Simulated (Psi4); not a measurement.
# MP2/6-31G(d) (spherical functions) run of C2H7AlO (SMILES C[CH2][AlH][OH])

What is the vertical ionisation energy of C2H7AlO at MP2/6-31G* (spherical functions)? 

The results are computed with Psi4 1.11.

## Step 1: Starting point

C2H7AlO: 11 atoms, total charge 0, spin state singlet. SMILES: `C[CH2][AlH][OH]`. Geometry: relaxed at PBE0-D4/def2-TZVP. This is one conformer, not always the lowest.

Bond lengths: C1–C2 1.529 Å, C2–Al3 1.957 Å, Al3–O4 1.701 Å, C1–H5 1.094 Å, C1–H6 1.094 Å, C1–H7 1.094 Å, C2–H8 1.098 Å, C2–H9 1.098 Å, Al3–H10 1.582 Å, O4–H11 0.956 Å. Some angles: C1–C2–Al3 116.3°, C2–Al3–O4 121.1°, C1–C2–H8 110.2°, C1–C2–H9 110.2°, Al3–C2–H8 107.6°, Al3–C2–H9 107.6°, C2–C1–H5 111.7°, C2–C1–H6 112.3°, C2–C1–H7 111.7°, C2–Al3–H10 123.9°.

## Step 2: A single-point energy at MP2/6-31G(d) (spherical functions)

The input, job.in:

```
memory 2200 mb

molecule geom {
  C     -1.111600     0.829400     0.106400
  C      0.175900     0.388000     0.802000
  Al     1.254500    -0.947900    -0.137800
  O      0.762600    -1.576800    -1.639300
  H     -1.791000    -0.011900    -0.058700
  H     -1.662600     1.575000     0.687600
  H     -0.910600     1.273300    -0.872900
  H     -0.049300    -0.010000     1.800700
  H      0.818800     1.256800     0.997900
  H      2.622300    -1.522700     0.412400
  H     -0.043800    -1.310100    -2.077800
  symmetry c1
  no_reorient
  no_com
}

set basis 6-31G*
set puream true
set e_convergence 1e-09
set d_convergence 1e-08
set scf_type pk
set num_frozen_docc 8
set mp2_type conv

energy('mp2')
```

Run with:

```console
$ psi4 -n 1 job.in job.out
```

job.out, cut to the lines that bear on the results:

```text
[...]
  Running in c1 symmetry.
[...]
  Nuclear repulsion =  154.697806134129877
[...]
  Multiplicity = 1
[...]
  Nalpha       = 20
  Nbeta        = 20
[...]
    Number of basis functions: 74
[...]
   @RHF iter   1:  -396.44884409006443   -1.07303e+00   7.87765e-03 ADIIS/DIIS
[...]
   @RHF iter  11:  -396.61547258379221   -7.21911e-12   7.74124e-09 DIIS
[...]
    Orbital Energies [Eh]
    ---------------------
    Doubly Occupied:
       1A    -58.445451     2A    -20.530582     3A    -11.218852
       4A    -11.198299     5A     -4.873542     6A     -3.188960
       7A     -3.186647     8A     -3.184979     9A     -1.292190
      10A     -1.011848    11A     -0.832086    12A     -0.670853
      13A     -0.598619    14A     -0.584202    15A     -0.519271
      16A     -0.512482    17A     -0.489147    18A     -0.484204
      19A     -0.469099    20A     -0.387448
[...]
  @RHF Final Energy:  -396.61547258379221
   => Energetics <=
    Nuclear Repulsion Energy =            154.6978061341298769
    One-Electron Energy =                -855.2690347832043471
    Two-Electron Energy =                 303.9557560652822303
    Total Energy =                       -396.6154725837922115
[...]
 Multipole Moments:
 ------------------------------------------------------------------------------------
     Multipole            Electronic (a.u.)      Nuclear  (a.u.)        Total (a.u.)
 ------------------------------------------------------------------------------------
 L = 1.  Multiply by 2.5417464519 to convert [e a0] to [Debye]
 Dipole X            :        -30.3952317           29.8177996           -0.5774322
 Dipole Y            :         31.4669573          -30.9580603            0.5088970
 Dipole Z            :         16.3722806          -16.1877719            0.1845087
 Magnitude           :                                                    0.7914844
[...]
	SCS-MP2 Total Energy (a.u.)        :  -397.10589492970212
	SOS-MP2 Total Energy (a.u.)        :  -397.10416340663960
	SCSN-MP2 Total Energy (a.u.)       :  -396.82309868284210
[...]
	SOS-PI-MP2 Total Energy (a.u.)     :  -397.14175500839707
[...]
	MP2 Total Energy (a.u.)            :  -397.10935797582727
[...]
```

It took 5.7 s on 1 thread of AMD EPYC 7R43 (Zen 3), shared host; peak memory 0.3 GiB.

## Step 3: The doublet cation at the same level

The input, job.inp:

```
memory 2200 MB

molecule {
  1 2
  C     -1.111600     0.829400     0.106400
  C      0.175900     0.388000     0.802000
  Al     1.254500    -0.947900    -0.137800
  O      0.762600    -1.576800    -1.639300
  H     -1.791000    -0.011900    -0.058700
  H     -1.662600     1.575000     0.687600
  H     -0.910600     1.273300    -0.872900
  H     -0.049300    -0.010000     1.800700
  H      0.818800     1.256800     0.997900
  H      2.622300    -1.522700     0.412400
  H     -0.043800    -1.310100    -2.077800
  units angstrom
  symmetry c1
}

set globals {
  basis           6-31G*
  reference       uhf
  puream          true
  e_convergence   1e-09
  d_convergence   1e-08
  scf_type        pk
  num_frozen_docc 8
  mp2_type        conv
  maxiter         100
}

energy('mp2')
print_variables()
```

Run with:

```console
$ psi4 -n 1 job.inp job.out
```

job.out, cut to the lines that bear on the results:

```text
[...]
  Running in c1 symmetry.
[...]
  Nuclear repulsion =  154.697806134129877
[...]
  Multiplicity = 2
[...]
  Nalpha       = 20
  Nbeta        = 19
[...]
    Number of basis functions: 74
[...]
   @UHF iter   1:  -396.11628501966652   -7.40475e-01   7.13752e-03 DIIS/ADIIS
[...]
   @UHF iter  19:  -396.27918070062128   -2.44427e-12   5.23440e-09 DIIS
[...]
   @S^2 Observed:                7.718912986E-01
[...]
  @UHF Final Energy:  -396.27918070062128
   => Energetics <=
    Nuclear Repulsion Energy =            154.6978061341298769
    One-Electron Energy =                -845.4971092332234548
    Two-Electron Energy =                 294.5201223984722674
    Total Energy =                       -396.2791807006212821
  UHF NO Occupations:
  HONO-2 :   18  A 1.9985631
  HONO-1 :   19  A 1.9920473
  HONO-0 :   20  A 1.0000000
  LUNO+0 :   21  A 0.0079527
  LUNO+1 :   22  A 0.0014369
[...]
 Multipole Moments:
 ------------------------------------------------------------------------------------
     Multipole            Electronic (a.u.)      Nuclear  (a.u.)        Total (a.u.)
 ------------------------------------------------------------------------------------
 L = 1.  Multiply by 2.5417464519 to convert [e a0] to [Debye]
 Dipole X            :          4.0629917           -4.6868172           -0.6238255
 Dipole Y            :         -3.4332207            4.7045078            1.2712871
 Dipole Z            :         -1.0101565            2.3355370            1.3253805
 Magnitude           :                                                    1.9395780
[...]
	SCS-MP2 Total Energy (a.u.)        :  -396.75222620806886
	SOS-MP2 Total Energy (a.u.)        :  -396.71418555464243
	SCSN-MP2 Total Energy (a.u.)       :  -396.48003535071302
[...]
	SOS-PI-MP2 Total Energy (a.u.)     :  -396.78668636364591
[...]
	MP2 Total Energy (a.u.)            :  -396.75580670591830
[...]
```

Wall time 6 s (1 thread of AMD EPYC 7R43 (Zen 3), shared host); peak memory 0.31 GiB.

## Step 4: Results

At MP2/6-31G* (spherical functions), 8 core orbitals frozen:

| quantity | value |
| --- | --- |
| singlet C2H7AlO: total energy | -397.10936 Eh |
| singlet C2H7AlO: HOMO energy (Hartree–Fock orbitals) | -10.54 eV |
| singlet C2H7AlO: LUMO energy (Hartree–Fock orbitals) | 2.30 eV |
| singlet C2H7AlO: HOMO–LUMO gap (Hartree–Fock orbitals) | 12.84 eV |
| singlet C2H7AlO: correlation energy (8 core orbitals frozen) | -493.9 mEh |
| doublet cation: total energy | -396.75581 Eh |
| doublet cation: HOMO energy (Hartree–Fock orbitals) (highest over α and β) | -17.70 eV |
| doublet cation: LUMO energy (Hartree–Fock orbitals) (lowest over α and β) | -7.79 eV |
| doublet cation: correlation energy (8 core orbitals frozen) | -476.6 mEh |
| doublet cation: ⟨S²⟩ of the reference determinant | 0.772 |
| vertical ionisation energy (to the doublet cation) | 9.621 eV |

In words: The vertical ionisation energy comes to 9.62 eV (222 kcal/mol).
